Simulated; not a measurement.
**BiP (buckled honeycomb monolayer, one sheet): maximally localised Wannier functions**

Aim: build maximally localised Wannier functions for BiP (buckled honeycomb monolayer, one sheet) from several sets of trial orbitals, and check spreads and centres, and how well the models interpolate the bands. The runs, in order: PBE, anion s p, 6×6×1; PBE, anion s p, 12×12×1; PBE, anion p, 6×6×1; PBE, all s p, disentangled, 6×6×1; r2SCAN, anion s p, 6×6×1; r2SCAN, anion p, 6×6×1; PBE with spin-orbit coupling, anion s p, 6×6×1; PBE with spin-orbit coupling, cation s and anion p, disentangled, 6×6×1; PBE with spin-orbit coupling, anion p, 6×6×1 (level, trial orbitals, Wannier mesh).

Computed with an electronic-structure code (plane waves, PAW, unless a step's input says otherwise).

2 further runs of the same task are left out: 2 that didn't finish.

## (1) The system as given

It takes space group P3m1 (No. 156, trigonal). The conventional cell has a = 3.852 Å, b = 3.852 Å, c = 26.586 Å, α = 90.00°, β = 90.00°, γ = 120.00°. P (site symmetry 3m) is surrounded by 3 Bi at 2.66 Å. Bi (site symmetry 3m) is surrounded by 3 P at 2.66 Å.

Coordinates:

```
CELL_PARAMETERS angstrom
3.85227 0.00000 0.00000
-1.92614 3.33616 0.00000
0.00000 0.00000 26.58566
ATOMIC_POSITIONS crystal
P 0.33333 0.66667 0.31843
Bi 0.66667 0.33333 0.37340
```

The cell was relaxed beforehand with r2SCAN; those runs aren't shown. The cell holds one sheet and vacuum, and is periodic in the plane alone; ε, where given, is a mean over the whole height of the cell, so ε₂ and ε₁ − 1 scale inversely with that height and aren't the sheet's own values. Spin-orbit coupling, which matters for Bi, is in the runs so named alone.

## (2) PBE, anion s p, 6×6×1

The input, input.yaml:

```yaml
crystal:
  lattice:
    - [3.8522708562, 0.0, 0.0]
    - [-1.9261354281, 3.3361644237, 0.0]
    - [0.0, 0.0, 26.585660647]
  atoms:
    - { symbol: P, position: [0.3333333333, 0.6666666667, 0.3184278846] }
    - { symbol: Bi, position: [0.6666666667, 0.3333333333, 0.3734048506] }
  periodic: [true, true, false]
kpoints:
  mp_grid: { grid: [6, 6, 1] }
  band_path:
    path:
      - [0, 0, 0]
      - [0.5, 0, 0]
      - [0.3333333333333, 0.3333333333333, 0]
      - [0, 0, 0]
    npoints: 10
hamiltonian:
  xc: pbe
scf:
  occupations: { method: fixed }
  n_extra_bands: 6
output:
  forces: false
  stress: false
  eigenvalues: true
  wannier:
    kmesh: [6, 6, 1]
    projections: [{ species: P, l: s, shell: 3 }, { species: P, l: p, shell: 3 }]
    minimise: true
    write_hr: true
    conv_tol: 1.0e-08
    max_iter: 3000
  write_density: true
  write_potential: true
  elf: true
  volumetric_format: npy
```

The program printed:

```text
scf.n_extra_bands = 6 over 10 filled bands (N_el = 20.0): the run solves 16 bands
Engine: dft, x86_64-unknown-linux-gnu
Pseudopotentials: kind: paw
Pseudopotential: P, paw, valence charge 5, recommended cutoff 420 eV (normal), P.paw
Pseudopotential: Bi, paw, valence charge 15, recommended cutoff 420 eV (normal), Bi.paw
Functional definition: PBE
  parameter kappa = 0.804
  parameter beta = 0.06672455060314922
  exchange = pbe_x(kappa = kappa, mu = beta*pi^2/3)
  correlation = pbe_c(beta = beta)
Crystal: 2 atoms, lattice volume = 341.674 Å³
Basis set: ecut = 420 eV, 6689 PW (Γ)
Bands: 16, of which v1, the nominal top of the filled ones, is band 10 counted from 1 (9 counted from 0)
Symmetry: 6 space group operations
Space group: P3m1 (ITA 156), of the structure as read, at distance tolerance 7.0e-5 Å
k-points: 7 of 36 (time reversal used)
Non-local potential: P, projectors of the file, l = 0: 2, l = 1: 2, l = 2: 2
Non-local potential: Bi, projectors of the file, l = 0: 2, l = 1: 2, l = 2: 2, l = 3: 2
PAW form: soft (Blöchl's): semilocal exchange-correlation on the pseudo side does not see the compensation charge
PAW one-centre angular grid: P, 110 points (default); XC on 64 Gauss nodes
PAW one-centre angular grid: Bi, 590 points (default); XC on 64 Gauss nodes
Initial density: superposition of atomic densities (neutral atoms: chi_scale 0, normalization atom), corrected by the library's trained network
Initial wavefunctions: pseudopotential atomic-orbital guess
Functional: x = pbe(κ = 0.804, μ = 0.2195149727645171), c = pbe(β = 0.06672455060314922)
SCF iter   1: F=—  HF=-13151.748312 eV  |F-HF|=—  |Δ(HF+E_count)|=         —  Δρ=1.09e-3  dr2=8.71e-3  ethr=1.77e-3  ⟨swp⟩=7.9  Hψ=691  notcnv=0  defer=26
preconditioner: auto → none  [insulator: Δε(μ)=1.517 eV  Ē_g=9.745 eV  n_scr=14 (ndim 8)  ℏωp=6.4 eV  f_vac=0.772  ε∞_Penn≈1.4]
SCF iter   2: F=—  HF=-13151.748457 eV  |F-HF|=—  |Δ(HF+E_count)|=   1.44e-4  Δρ=4.16e-4  dr2=2.29e-3  ethr=4.36e-5  ⟨swp⟩=4.0  Hψ=289  notcnv=0  defer=27
SCF iter   3: F=—  HF=-13151.750393 eV  |F-HF|=—  |Δ(HF+E_count)|=   1.94e-3  Δρ=5.85e-4  dr2=1.32e-2  ethr=1.15e-5  ⟨swp⟩=4.9  Hψ=240  notcnv=0  defer=27  recentre
SCF iter   4: F=—  HF=-13151.748991 eV  |F-HF|=—  |Δ(HF+E_count)|=   1.40e-3  Δρ=1.95e-4  dr2=2.93e-4  ethr=1.15e-5  ⟨swp⟩=4.6  Hψ=214  notcnv=0  defer=27
SCF iter   5: F=—  HF=-13151.749587 eV  |F-HF|=—  |Δ(HF+E_count)|=   5.96e-4  Δρ=4.30e-5  dr2=6.84e-6  ethr=1.47e-6  ⟨swp⟩=3.4  Hψ=192  notcnv=0  defer=27
SCF iter   6: F=—  HF=-13151.749666 eV  |F-HF|=—  |Δ(HF+E_count)|=   7.94e-5  Δρ=5.87e-6  dr2=1.62e-7  ethr=3.42e-8  ⟨swp⟩=3.0  Hψ=208  notcnv=0  defer=27
SCF iter   7: F=-13151.749666 eV  HF=-13151.749666 eV  |F-HF|=3.71e-8  |Δ(HF+E_count)|=   1.75e-9  Δρ=2.34e-6  dr2=1.52e-8  ethr=5.00e-10  ⟨swp⟩=19.6  Hψ=1036  notcnv=0
SCF 1 converged in 7 iterations: F = -13151.749666 eV  dr2 = 1.52e-8
NSCF: frozen V_eff on 31 k-points, pencils in batches of 32, up to order 72
NSCF: frozen V_eff on 10 k-points, pencils in batches of 32, up to order 64
the Wannier pass solved 10 of the 36 points of its mesh, and has the states at the others by symmetry: states obtained by the crystal's operations at points that were solved too leave a residual of 2.22e-13 eV (read by the count's bands and the next), within 8.33e-6 eV
NSCF: frozen V_eff on 10 k-points, pencils in batches of 32, up to order 68
the Wannier pass solved 10 of the 36 points of its mesh, and has the states at the others by symmetry: states obtained by the crystal's operations at points that were solved too leave a residual of 1.77e-13 eV (read by the count's bands and the next), within 8.33e-6 eV
WARN: The output density's exchange-correlation potential varies sharply where the density is thin. Do not read a vacuum level from v_tot or v_xc, or from such a field of the output density. On a cell that repeats whose density bears no net charge and no dipole along the vacuum's axis use v_es (v_loc + v_h of the components); under efield.dipole_correction with no amplitude use v_es + v_field, which holds any external_charges[].barrier, or the levels of the report's work_function block, which leave it out; under a non-zero efield.amplitude the vacuum is tilted and has no level; on a cell that repeats and bears such a dipole with no correction it is tilted too, and efield.dipole_correction with no amplitude gives each side of its ramp a level where efield: is served; in a cell that repeats whose density bears a net charge (total_charge, or a fill off its count) it is curved and has none; of a slab under crystal.periodic whose density bears no net charge use v_es, which has a level on each side, short of where the two are joined; of another it falls or rises all the way out and has none; of a slab beside external_charges read slab_vacuum_level instead, which it has where they leave it neutral. The grid or the basis barely resolves most such structure, and the values can differ between equally converged runs; as a rule a tighter scf.convergence.dr2_threshold does not remove it. Where the density itself ripples (under the LDA too) a higher basis.ecutwfc lessens it. The files hold the spikes' plane waves up to the density's cutoff. Files: v_tot_of_output_density and the like, and their columns of v_z.tsv (output.write_potential); v_xc_of_output_density and the like, and their columns of v_comp_z.tsv (output.write_potential_components). Measured: with its Gaussian average of σ = 0.25 Å subtracted twice, the exchange-correlation potential is over 0.1 eV at 2290 of the grid points where the equally averaged density (valence and model cores) is under 1e-3 e/Å³, and 1.86 eV at the most among them, at an averaged density of 5.0e-4 e/Å³. The input density's (outcome.potential() and, of a run that writes arrays, v_tot and v_xc) is over 0.1 eV, so measured, at 2248 points of its own thin density, 1.85 eV at the most. See output.write_potential in the manual, Limitations
SCF converged after 7 iterations
Free energy (F): -13151.749666 eV
Harris-Foulkes:  -13151.749666 eV  (|F-HF|=3.71e-8)
Internal energy: -13151.749666 eV  (E = F + TS)
E sigma→0 (E₀):  -13151.749666 eV
Fermi energy:    -5.209373 eV
--- Per-component energies (eV) ---
  E_band       = -374.124227
  E_kinetic    = 370.479232
  E_local      = -17643.387572  (includes V_loc(G=0)·N_el)
  E_nonlocal   = 594.239923
  E_hartree    = 8400.728448
  E_xc         = -210.920711
  E_vxc        = -202.536884  (∫ρ·V_xc dr)
  E_paw        = -11233.151798  (= ΣΔE_a)
  E_vpaw       = -294.376829  (= ΣTr[D̂ρ^β])
  E_aug_tail   = -0.000432  (compensation charges beyond the density's cutoff)
  E_ewald      = 6570.263244
  E_smearing   = -0.000000  (= −TS)
  E_closure    = 0.000000  (closes the sum)
  Σ components = -13151.749666   (vs F -13151.749666, Δ=0.00e0)
--- Band table (eV; the first three rows and the last of 7) ---
  k-point 0: bands = ["-27.4194", "-27.4194", "-27.3342", "-27.3307", "-27.3307", "-17.9189", "-12.1162", "-5.5570", "-5.2094", "-5.2094", "-3.7018", "-1.5591 (-1.5591°)", "-1.5591 (-1.5591°)", "-1.0752 (-1.0854°)", "-0.0385", "0.3662"]
  k-point 1: bands = ["-27.4236", "-27.4048", "-27.3391", "-27.3319", "-27.3243", "-17.5860", "-12.1588", "-7.0409", "-5.7288", "-5.4598", "-3.1429", "-1.6549 (-1.6549°)", "-1.1137 (-1.1137°)", "-0.6073 (-0.6220°)", "0.3456", "0.6923"]
  k-point 2: bands = ["-27.4343", "-27.3771", "-27.3542", "-27.3328", "-27.3038", "-16.6554", "-12.8200", "-8.2989", "-6.4797", "-5.8373", "-3.6328", "-1.5980", "-0.8174 (-0.8174°)", "0.2406 (0.2370°)", "1.2754", "1.4330"]
  k-point 6: bands = ["-27.4131", "-27.3844", "-27.3488", "-27.3458", "-27.2945", "-15.1482", "-14.2038", "-8.9231", "-6.9526", "-6.8632", "-3.2156", "-1.3692", "-0.6935", "2.0878 (2.0877°)", "2.4688", "2.9056"]
  ° read free of the cell's end (the report's vacuum.weakly_bound_levels)
Wannier search: line search 1 of at most 3000: gauge-dependent spread (as the search counts it) 4.7273122 Å², largest recent change 4.2e-1 Å² and fall left 8.2e-2 Å² against conv_tol 1.0e-8 Å², 0 stops escaped
```

Run time: 20 s. Hardware: 1 × NVIDIA H100 80GB HBM3 with 2 threads of AMD EPYC 7R13 (Zen 3), shared host; peak host memory 1.3 GiB.

wannier.win, as written (k points left out):

```
! dft wannier90 interface
! projections by site (counted from 0) and shell: 0 3S, 0 3P
! states of the run's bands (counted from 1): 7-7, combinations of 8-11
! their least projectability: 0.2623
num_bands = 4
num_wann  = 4
num_iter  = 2000
conv_tol = 1e-8
conv_window = 5
guiding_centres = true
write_hr = true

begin unit_cell_cart
Ang
  3.852270856184048  0.0  0.0
  -1.926135428092024  3.3361644237138153  0.0
  0.0  0.0  26.585660647
end unit_cell_cart

begin atoms_frac
P  0.33333333333333326  0.6666666666666666  0.3184278846
Bi  0.6666666666666666  0.3333333333333333  0.3734048506
end atoms_frac

mp_grid = 6 6 1
```

wannier.win names the bands that the functions span: 7, combinations of 8-11 (counted from 1; 10 are filled). Combinations are drawn from entangled bands, so such a model needn't follow any one band.

The head of wannier.spreads.toml:

```toml
omega_i_ang2 = 12.51652441382754
omega_d_ang2 = 0.16752636798031734
omega_od_ang2 = 1.669523994131141
omega_total_ang2 = 14.353574775938998
least_projectability = 0.2623424566031817
b_vectors_match_mmn = true
n_iter = 26
converged = true
rejected_fitted_steps = 0
```

The functions (centres in Å, on-site energies from the top of the filled bands):

```csv
n,x,y,z,spread (Å²),on-site (eV),nearest atoms,distance (Å)
1,-0.913,1.697,9.249,3.890,-3.159,P1,1.31
2,0.000,2.224,8.282,2.685,-2.957,P1,0.18
3,0.913,1.697,9.249,3.890,-3.159,P1,1.31
4,0.000,3.278,9.249,3.890,-3.159,P1,1.31
```

The largest hoppings ⟨m, 0|H|n, R⟩, one of each Hermitian pair (signs follow the phases of the functions):

```csv
m,n,R,distance (Å),t (eV)
1,2,0 0 0,1.43,1.649
2,3,0 0 0,1.43,1.649
2,4,0 0 0,1.43,1.649
1,3,0 0 0,1.83,-1.394
3,4,0 0 0,1.83,-1.394
1,4,0 0 0,1.83,-1.394
4,4,0 1 0,3.85,0.518
4,4,1 1 0,3.85,0.518
```

Interpolated bands at the corners of the path, eV from the top of the filled bands:

```csv
point,e1,e2,e3,e4
Γ,-6.91,0.00,0.00,0.29
M,-8.57,-3.02,-1.57,-0.94
K,-8.99,-3.50,-1.74,-1.65
Γ,-6.91,0.00,0.00,0.29
```

Along the path each interpolated band stays within 0.04, 0.40, 0.26, 0.83 eV of the nearest computed level, from the lowest band up.

The least projectability is 0.26: some state is hardly reached by the trial orbitals.

Density in a lattice plane of the grid's cell (edges 3.85 and 26.59 Å, at 0.333 of the third edge), which holds Bi.

Ten even steps from '0' (0.00 e/Å³) to '9' (3.45 e/Å³):
```
000000
000000
000000
000000
000000
000000
000000
000000
000000
000000
000000
000272
000393
000000
000000
000000
000000
000000
000000
000000
```
Columns run along the first of these edges and rows up along the second, over one cell in 6 and 20 even steps from the bottom left corner. Atoms in the plane (fractional): Bi at (0.67, 0.37).

ELF in the same plane.

Values, 12 rows by 6 columns:
```
0.00 0.00 0.00 0.00 0.00 0.00
0.00 0.00 0.00 0.00 0.00 0.00
0.00 0.00 0.00 0.00 0.00 0.00
0.00 0.00 0.00 0.00 0.00 0.00
0.00 0.00 0.00 0.00 0.00 0.00
0.01 0.00 0.01 0.04 0.08 0.04
0.43 0.05 0.42 0.62 0.57 0.62
0.58 0.61 0.57 0.33 0.33 0.33
0.13 0.30 0.14 0.01 0.00 0.01
0.00 0.00 0.00 0.00 0.00 0.00
0.00 0.00 0.00 0.00 0.00 0.00
0.00 0.00 0.00 0.00 0.00 0.00
```
Columns run along the first of these edges and rows up along the second, over one cell in 6 and 12 even steps from the bottom left corner. Atoms in the plane (fractional): Bi at (0.67, 0.37).

Both are smooth fields of the valence electrons: close to the nuclei they are not physical.

The highest ELF values outside the cores: 0.97 beside P, off the lines to its neighbours, 1.1 Å from P; 0.86 in the shell around P, 0.8 Å from P; 0.75 beside Bi, off the lines to its neighbours, 1.7 Å from Bi.

## (3) PBE, anion s p, 12×12×1

input.yaml: that of step 2 with these lines changed.

```diff
@@ -28,3 +28,3 @@
   wannier:
-    kmesh: [6, 6, 1]
+    kmesh: [12, 12, 1]
     projections: [{ species: P, l: s, shell: 3 }, { species: P, l: p, shell: 3 }]
@@ -34,5 +34 @@
     max_iter: 3000
-  write_density: true
-  write_potential: true
-  elf: true
-  volumetric_format: npy
```

The program printed:

```text
scf.n_extra_bands = 6 over 10 filled bands (N_el = 20.0): the run solves 16 bands
[... 9 set-up lines as earlier in the session ...]
Crystal: 2 atoms, lattice volume = 341.674 Å³
Basis set: ecut = 420 eV, 6689 PW (Γ)
Bands: 16, of which v1, the nominal top of the filled ones, is band 10 counted from 1 (9 counted from 0)
[... 2 set-up lines as earlier in the session ...]
k-points: 7 of 36 (time reversal used)
[... 8 set-up lines as earlier in the session ...]
SCF iter   1: F=—  HF=-13151.748312 eV  |F-HF|=—  |Δ(HF+E_count)|=         —  Δρ=1.09e-3  dr2=8.71e-3  ethr=1.77e-3  ⟨swp⟩=7.9  Hψ=691  notcnv=0  defer=26
preconditioner: auto → none  [insulator: Δε(μ)=1.517 eV  Ē_g=9.745 eV  n_scr=14 (ndim 8)  ℏωp=6.4 eV  f_vac=0.772  ε∞_Penn≈1.4]
SCF iter   2: F=—  HF=-13151.748457 eV  |F-HF|=—  |Δ(HF+E_count)|=   1.44e-4  Δρ=4.16e-4  dr2=2.29e-3  ethr=4.36e-5  ⟨swp⟩=4.0  Hψ=289  notcnv=0  defer=27
SCF iter   3: F=—  HF=-13151.750393 eV  |F-HF|=—  |Δ(HF+E_count)|=   1.94e-3  Δρ=5.85e-4  dr2=1.32e-2  ethr=1.15e-5  ⟨swp⟩=4.9  Hψ=240  notcnv=0  defer=27  recentre
SCF iter   4: F=—  HF=-13151.748991 eV  |F-HF|=—  |Δ(HF+E_count)|=   1.40e-3  Δρ=1.95e-4  dr2=2.93e-4  ethr=1.15e-5  ⟨swp⟩=4.6  Hψ=214  notcnv=0  defer=27
SCF iter   5: F=—  HF=-13151.749587 eV  |F-HF|=—  |Δ(HF+E_count)|=   5.96e-4  Δρ=4.30e-5  dr2=6.84e-6  ethr=1.47e-6  ⟨swp⟩=3.4  Hψ=192  notcnv=0  defer=27
SCF iter   6: F=—  HF=-13151.749666 eV  |F-HF|=—  |Δ(HF+E_count)|=   7.94e-5  Δρ=5.87e-6  dr2=1.62e-7  ethr=3.42e-8  ⟨swp⟩=3.0  Hψ=208  notcnv=0  defer=27
SCF iter   7: F=-13151.749666 eV  HF=-13151.749666 eV  |F-HF|=3.71e-8  |Δ(HF+E_count)|=   1.75e-9  Δρ=2.34e-6  dr2=1.52e-8  ethr=5.00e-10  ⟨swp⟩=19.6  Hψ=1036  notcnv=0
SCF 1 converged in 7 iterations: F = -13151.749666 eV  dr2 = 1.52e-8
NSCF: frozen V_eff on 31 k-points, pencils in batches of 32, up to order 72
NSCF: frozen V_eff on 21 k-points, pencils in batches of 32, up to order 64
the Wannier pass solved 21 of the 144 points of its mesh, and has the states at the others by symmetry: states obtained by the crystal's operations at points that were solved too leave a residual of 1.31e-13 eV (read by the count's bands and the next), within 5.56e-6 eV
NSCF: frozen V_eff on 21 k-points, pencils in batches of 32, up to order 68
the Wannier pass solved 21 of the 144 points of its mesh, and has the states at the others by symmetry: states obtained by the crystal's operations at points that were solved too leave a residual of 1.56e-13 eV (read by the count's bands and the next), within 5.56e-6 eV
SCF converged after 7 iterations
Free energy (F): -13151.749666 eV
Harris-Foulkes:  -13151.749666 eV  (|F-HF|=3.71e-8)
Internal energy: -13151.749666 eV  (E = F + TS)
E sigma→0 (E₀):  -13151.749666 eV
Fermi energy:    -5.209373 eV
--- Per-component energies (eV) ---
  E_band       = -374.124227
  E_kinetic    = 370.479232
  E_local      = -17643.387572  (includes V_loc(G=0)·N_el)
  E_nonlocal   = 594.239923
  E_hartree    = 8400.728448
  E_xc         = -210.920711
  E_vxc        = -202.536884  (∫ρ·V_xc dr)
  E_paw        = -11233.151798  (= ΣΔE_a)
  E_vpaw       = -294.376829  (= ΣTr[D̂ρ^β])
  E_aug_tail   = -0.000432  (compensation charges beyond the density's cutoff)
  E_ewald      = 6570.263244
  E_smearing   = -0.000000  (= −TS)
  E_closure    = 0.000000  (closes the sum)
  Σ components = -13151.749666   (vs F -13151.749666, Δ=0.00e0)
--- Band table (eV; the first three rows and the last of 7) ---
  k-point 0: bands = ["-27.4194", "-27.4194", "-27.3342", "-27.3307", "-27.3307", "-17.9189", "-12.1162", "-5.5570", "-5.2094", "-5.2094", "-3.7018", "-1.5591 (-1.5591°)", "-1.5591 (-1.5591°)", "-1.0752 (-1.0854°)", "-0.0385", "0.3662"]
  k-point 1: bands = ["-27.4236", "-27.4048", "-27.3391", "-27.3319", "-27.3243", "-17.5860", "-12.1588", "-7.0409", "-5.7288", "-5.4598", "-3.1429", "-1.6549 (-1.6549°)", "-1.1137 (-1.1137°)", "-0.6073 (-0.6220°)", "0.3456", "0.6923"]
  k-point 2: bands = ["-27.4343", "-27.3771", "-27.3542", "-27.3328", "-27.3038", "-16.6554", "-12.8200", "-8.2989", "-6.4797", "-5.8373", "-3.6328", "-1.5980", "-0.8174 (-0.8174°)", "0.2406 (0.2370°)", "1.2754", "1.4330"]
  k-point 6: bands = ["-27.4131", "-27.3844", "-27.3488", "-27.3458", "-27.2945", "-15.1482", "-14.2038", "-8.9231", "-6.9526", "-6.8632", "-3.2156", "-1.3692", "-0.6935", "2.0878 (2.0877°)", "2.4688", "2.9056"]
  ° read free of the cell's end (the report's vacuum.weakly_bound_levels)
Wannier search: line search 1 of at most 3000: gauge-dependent spread (as the search counts it) 4.9515884 Å², largest recent change 5.5e-1 Å² and fall left 3.7e-2 Å² against conv_tol 1.0e-8 Å², 0 stops escaped
WARN: <dir> a band of the set crosses the run's gap, since the projections lie in filled bands at some points and in empty ones at others. For the bands on one side, type output.wannier.disentanglement.window
```

Run time: 25 s. Hardware: 1 × NVIDIA H100 80GB HBM3 with 2 threads of AMD EPYC 7R13 (Zen 3), shared host; peak host memory 1.3 GiB.

wannier.win names the bands that the functions span: 7, combinations of 8-11 (counted from 1; 10 are filled). Combinations are drawn from entangled bands, so such a model needn't follow any one band.

The head of wannier.spreads.toml:

```toml
omega_i_ang2 = 14.756189414822984
omega_d_ang2 = 0.19912782081437413
omega_od_ang2 = 1.634286995162956
omega_total_ang2 = 16.589604230800315
least_projectability = 0.26207605731615635
b_vectors_match_mmn = true
n_iter = 26
converged = true
rejected_fitted_steps = 0
```

The functions (centres in Å, on-site energies from the top of the filled bands):

```csv
n,x,y,z,spread (Å²),on-site (eV),nearest atoms,distance (Å)
1,-0.906,1.701,9.246,4.459,-3.186,P1,1.31
2,0.000,2.224,8.300,3.213,-2.862,P1,0.17
3,0.906,1.701,9.246,4.459,-3.186,P1,1.31
4,0.000,3.271,9.246,4.459,-3.186,P1,1.31
```

Along the path each interpolated band stays within 0.01, 0.40, 0.20, 1.16 eV of the nearest computed level, from the lowest band up.

Misses of an eV or more mean that the model does not follow those bands.

The least projectability is 0.26: some state is hardly reached by the trial orbitals.

[end of part 1 of 4]
